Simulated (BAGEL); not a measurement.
# CH6GaP (SMILES [CH3][GaH][PH2]): levels of theory compared

We compute a comparison of 3 runs (HF/3-21G, HF/6-31G*, HF/def2-SVP) of CH6GaP. 

The calculation is run with BAGEL 1.2.2.

2 further runs of the same task are left out: 2 that didn't finish. Runs told in other sessions of the task aren't counted.

**1. Starting point**

CH6GaP has 9 atoms, charge 0, and is taken as a singlet. As SMILES, `[CH3][GaH][PH2]`. The C1–H5 distance was set to 2.407 Å, away from the relaxed value. At this shape a bond of the SMILES string is far longer than usual.

Bond lengths: C1–Ga2 2.047 Å, Ga2–P3 2.352 Å, C1–H4 1.094 Å, C1–H6 1.095 Å, Ga2–H7 1.608 Å, P3–H8 1.402 Å, P3–H9 1.401 Å. Angles: C1–Ga2–P3 125.7°, C1–Ga2–H7 114.7°, P3–Ga2–H7 119.5°, Ga2–C1–H4 111.1°, Ga2–C1–H6 111.3°, Ga2–P3–H8 89.1°, Ga2–P3–H9 89.0°, H4–C1–H6 107.9°, H8–P3–H9 91.2°.

**2. A single-point energy at HF/3-21G (density fitting with qzvpp-jkfit) (run 1)**

The input, input.json:

```json
{ "bagel": [

{
  "title": "molecule",
  "basis": "3-21g",
  "df_basis": "qzvpp-jkfit",
  "angstrom": true,
  "geometry": [
    { "atom": "C", "xyz": [   -0.239021,    1.282810,    0.519264 ] },
    { "atom": "Ga", "xyz": [    1.385739,    0.060380,    0.756834 ] },
    { "atom": "P", "xyz": [    1.759569,   -1.391220,    2.568834 ] },
    { "atom": "H", "xyz": [    0.053769,    2.336600,    0.538714 ] },
    { "atom": "H", "xyz": [   -1.322170,    0.884280,   -1.592760 ] },
    { "atom": "H", "xyz": [   -0.975581,    1.124320,    1.313534 ] },
    { "atom": "H", "xyz": [    2.461129,    0.132350,   -0.436286 ] },
    { "atom": "H", "xyz": [    0.635429,   -2.132490,    2.178664 ] },
    { "atom": "H", "xyz": [    0.967609,   -0.557990,    3.369324 ] }
  ]
},
{ "title": "hf" },
{ "title": "print", "file": "orbitals.molden", "orbitals": true }

]}
```

On the command line:

```bash
$ BAGEL_NUM_THREADS=1 BAGEL input.json > input.out
```

Standard output:

```text
* using 1 threads per process

  ===============================================================
  ===============================================================

  *** Geometry ***

  { "atom" : "C", "xyz" : [     -0.451684,      2.424160,      0.981267 ] },
  { "atom" : "Ga", "xyz" : [      2.618667,      0.114102,      1.430209 ] },
  { "atom" : "P", "xyz" : [      3.325104,     -2.629025,      4.854393 ] },
  { "atom" : "H", "xyz" : [      0.101609,      4.415534,      1.018022 ] },
  { "atom" : "H", "xyz" : [     -2.498539,      1.671047,     -3.009880 ] },
  { "atom" : "H", "xyz" : [     -1.843581,      2.124657,      2.482220 ] },
  { "atom" : "H", "xyz" : [      4.650860,      0.250105,     -0.824461 ] },
  { "atom" : "H", "xyz" : [      1.200787,     -4.029822,      4.117078 ] },
  { "atom" : "H", "xyz" : [      1.828516,     -1.054448,      6.367100 ] },

  Number of auxiliary basis functions:      577

  Since a DF basis is specified, we compute 2- and 3-index integrals:
    o Being stored without compression. Storage requirement is 0.014 GB

  Number of basis functions:       56
  Number of electrons      :       58

    * METHOD: MOLECULE                             0.29

  *** RHF ***

  === Nuclear Repulsion ===
   234.9866398639

      * DIIS with orbital gradients will be used.

  === RHF iteration (3-21g) ===
      0      -2293.64472175          0.01627137           0.07
      1      -2293.71138713          0.01115066           0.06
      2      -2293.74631855          0.00169940           0.06
      3      -2293.74854361          0.00041369           0.06
      4      -2293.74870164          0.00014541           0.06
      5      -2293.74872605          0.00005185           0.07
      6      -2293.74872933          0.00001805           0.06
      7      -2293.74872970          0.00000441           0.07
      8      -2293.74872972          0.00000115           0.06
      9      -2293.74872972          0.00000028           0.06
     10      -2293.74872972          0.00000010           0.06
     11      -2293.74872972          0.00000004           0.06
     12      -2293.74872972          0.00000001           0.06
     13      -2293.74872972          0.00000001           0.07
    * SCF iteration converged.

    * Permanent dipole moment:
           (    0.235205,    -0.489157,    -0.540830) a.u.

    * METHOD: HF                                   1.08

    * METHOD: PRINT                                0.01

  ===============================================================
```

It took 1.5 s on 1 thread of Arm Neoverse V1, shared host; peak memory 0.11 GiB.

**3. The energy at HF/6-31G(d) (density fitting with qzvpp-jkfit, spherical functions) (run 2)**

The input, job.json:

```json
{ "bagel": [

{
  "title": "molecule",
  "basis": "6-31gs.json",
  "df_basis": "qzvpp-jkfit",
  "angstrom": true,
  "geometry": [
    { "atom": "C", "xyz": [      -0.239021,       1.282810,       0.519264 ] },
    { "atom": "Ga", "xyz": [       1.385739,       0.060380,       0.756834 ] },
    { "atom": "P", "xyz": [       1.759569,      -1.391220,       2.568834 ] },
    { "atom": "H", "xyz": [       0.053769,       2.336600,       0.538714 ] },
    { "atom": "H", "xyz": [      -1.322170,       0.884280,      -1.592760 ] },
    { "atom": "H", "xyz": [      -0.975581,       1.124320,       1.313534 ] },
    { "atom": "H", "xyz": [       2.461129,       0.132350,      -0.436286 ] },
    { "atom": "H", "xyz": [       0.635429,      -2.132490,       2.178664 ] },
    { "atom": "H", "xyz": [       0.967609,      -0.557990,       3.369324 ] }
  ]
},

{
  "title": "hf"
},

{
  "title": "print",
  "file": "orbitals.molden",
  "orbitals": true
}

]}
```

The basis set 6-31G* is read from a file made from the Basis Set Exchange's data (not shown).

On the command line:

```bash
$ BAGEL_NUM_THREADS=1 BAGEL job.json > job.out
```

Standard output:

```text
* using 1 threads per process

  ===============================================================
  ===============================================================

  *** Geometry ***

  { "atom" : "C", "xyz" : [     -0.451684,      2.424160,      0.981267 ] },
  { "atom" : "Ga", "xyz" : [      2.618667,      0.114102,      1.430209 ] },
  { "atom" : "P", "xyz" : [      3.325104,     -2.629025,      4.854393 ] },
  { "atom" : "H", "xyz" : [      0.101609,      4.415534,      1.018022 ] },
  { "atom" : "H", "xyz" : [     -2.498539,      1.671047,     -3.009880 ] },
  { "atom" : "H", "xyz" : [     -1.843581,      2.124657,      2.482220 ] },
  { "atom" : "H", "xyz" : [      4.650860,      0.250105,     -0.824461 ] },
  { "atom" : "H", "xyz" : [      1.200787,     -4.029822,      4.117078 ] },
  { "atom" : "H", "xyz" : [      1.828516,     -1.054448,      6.367100 ] },

  Number of auxiliary basis functions:      577

  Since a DF basis is specified, we compute 2- and 3-index integrals:
    o Being stored without compression. Storage requirement is 0.027 GB

  Number of basis functions:       76
  Number of electrons      :       58

    * METHOD: MOLECULE                             0.38

  *** RHF ***

  === Nuclear Repulsion ===
   234.9866398639

      * DIIS with orbital gradients will be used.

  === RHF iteration (6-31gs.json) ===
      0      -2304.71700849          0.01243025           0.09
      1      -2304.79239652          0.00822845           0.09
      2      -2304.82398043          0.00162733           0.09
      3      -2304.82686814          0.00042482           0.09
      4      -2304.82708843          0.00016332           0.09
      5      -2304.82712080          0.00008544           0.09
      6      -2304.82712880          0.00003692           0.09
      7      -2304.82713126          0.00001372           0.09
      8      -2304.82713158          0.00000800           0.09
      9      -2304.82713164          0.00000289           0.09
     10      -2304.82713166          0.00000115           0.09
     11      -2304.82713166          0.00000055           0.09
     12      -2304.82713166          0.00000019           0.09
     13      -2304.82713166          0.00000007           0.09
     14      -2304.82713166          0.00000003           0.09
     15      -2304.82713166          0.00000002           0.09
     16      -2304.82713166          0.00000001           0.09
    * SCF iteration converged.

    * Permanent dipole moment:
           (   -0.031830,    -0.316307,    -0.830165) a.u.

    * METHOD: HF                                   1.80

    * METHOD: PRINT                                0.01

  ===============================================================
```

Wall time 2.3 s (1 thread of Arm Neoverse V1, shared host); peak memory 0.14 GiB.

**4. A single-point energy at HF/def2-SVP (density fitting with qzvpp-jkfit) (run 3)**

The input, hf.json:

```json
{ "bagel" : [

{
  "title" : "molecule",
  "basis" : "svp",
  "df_basis" : "qzvpp-jkfit",
  "angstrom" : true,
  "geometry" : [
    { "atom" : "C", "xyz" : [   -0.239021,    1.282810,    0.519264 ] },
    { "atom" : "Ga", "xyz" : [    1.385739,    0.060380,    0.756834 ] },
    { "atom" : "P", "xyz" : [    1.759569,   -1.391220,    2.568834 ] },
    { "atom" : "H", "xyz" : [    0.053769,    2.336600,    0.538714 ] },
    { "atom" : "H", "xyz" : [   -1.322170,    0.884280,   -1.592760 ] },
    { "atom" : "H", "xyz" : [   -0.975581,    1.124320,    1.313534 ] },
    { "atom" : "H", "xyz" : [    2.461129,    0.132350,   -0.436286 ] },
    { "atom" : "H", "xyz" : [    0.635429,   -2.132490,    2.178664 ] },
    { "atom" : "H", "xyz" : [    0.967609,   -0.557990,    3.369324 ] }
  ]
},
{ "title" : "hf" },
{ "title" : "print", "file" : "orbitals.molden", "orbitals" : true }

]}
```

On the command line:

```bash
$ BAGEL_NUM_THREADS=1 BAGEL hf.json > hf.out
```

Standard output:

```text
* using 1 threads per process

  ===============================================================
  ===============================================================

  *** Geometry ***

  { "atom" : "C", "xyz" : [     -0.451684,      2.424160,      0.981267 ] },
  { "atom" : "Ga", "xyz" : [      2.618667,      0.114102,      1.430209 ] },
  { "atom" : "P", "xyz" : [      3.325104,     -2.629025,      4.854393 ] },
  { "atom" : "H", "xyz" : [      0.101609,      4.415534,      1.018022 ] },
  { "atom" : "H", "xyz" : [     -2.498539,      1.671047,     -3.009880 ] },
  { "atom" : "H", "xyz" : [     -1.843581,      2.124657,      2.482220 ] },
  { "atom" : "H", "xyz" : [      4.650860,      0.250105,     -0.824461 ] },
  { "atom" : "H", "xyz" : [      1.200787,     -4.029822,      4.117078 ] },
  { "atom" : "H", "xyz" : [      1.828516,     -1.054448,      6.367100 ] },

  Number of auxiliary basis functions:      577

  Since a DF basis is specified, we compute 2- and 3-index integrals:
    o Being stored without compression. Storage requirement is 0.041 GB

  Number of basis functions:       94
  Number of electrons      :       58

    * METHOD: MOLECULE                             0.37

  *** RHF ***

  === Nuclear Repulsion ===
   234.9866398639

      * DIIS with orbital gradients will be used.

  === RHF iteration (svp) ===
      0      -2304.59069084          0.01315570           0.13
      1      -2304.67584576          0.01102584           0.12
      2      -2304.75161445          0.00157050           0.12
      3      -2304.75541448          0.00031228           0.12
      4      -2304.75557776          0.00012863           0.12
      5      -2304.75560720          0.00005923           0.12
      6      -2304.75561233          0.00002330           0.12
      7      -2304.75561352          0.00000835           0.12
      8      -2304.75561369          0.00000378           0.12
      9      -2304.75561372          0.00000210           0.12
     10      -2304.75561373          0.00000066           0.12
     11      -2304.75561373          0.00000027           0.12
     12      -2304.75561373          0.00000010           0.12
     13      -2304.75561373          0.00000003           0.12
     14      -2304.75561373          0.00000001           0.12
     15      -2304.75561373          0.00000000           0.12
    * SCF iteration converged.

    * Permanent dipole moment:
           (   -0.087357,    -0.248650,    -0.887530) a.u.

    * METHOD: HF                                   2.25

    * METHOD: PRINT                                0.02

  ===============================================================
```

Run time: 2.8 s. Hardware: 1 thread of Arm Neoverse V1, shared host; peak memory 0.16 GiB.

**5. Overview of the runs**

```
run                                                              level   energy (Eh)  dipole moment (D)  HOMO energy (eV)  LUMO energy (eV)  wall time
  1                        HF/3-21G (density fitting with qzvpp-jkfit)  -2293.748730               1.95             -8.68              0.00      1.5 s
  2  HF/6-31G* (density fitting with qzvpp-jkfit, spherical functions)  -2304.827132               2.26             -8.66             -0.03      2.3 s
  3                     HF/def2-SVP (density fitting with qzvpp-jkfit)  -2304.755614               2.35             -8.78             -0.14      2.8 s
```

**6. Summary of results**

| quantity | value |
| --- | --- |
| run 3: total energy | -2304.75561 Eh |
| run 3: dipole moment | 2.35 D |
| run 3: HOMO energy | -8.78 eV |
| run 3: LUMO energy | -0.14 eV |
| run 3: HOMO–LUMO gap | 8.64 eV |

What this shows: The dipole moment (its size) runs from 1.95 D (HF/3-21G) to 2.35 D (HF/def2-SVP). The HOMO–LUMO gap runs from 8.62 eV (HF/6-31G*) to 8.68 eV (HF/3-21G). In all runs a closed-shell determinant meets a far-stretched bond; if it breaks into open shells, such a determinant describes it badly, and no broken-symmetry solution was shown. All runs together took 6.6 s, the longest 2.8 s.
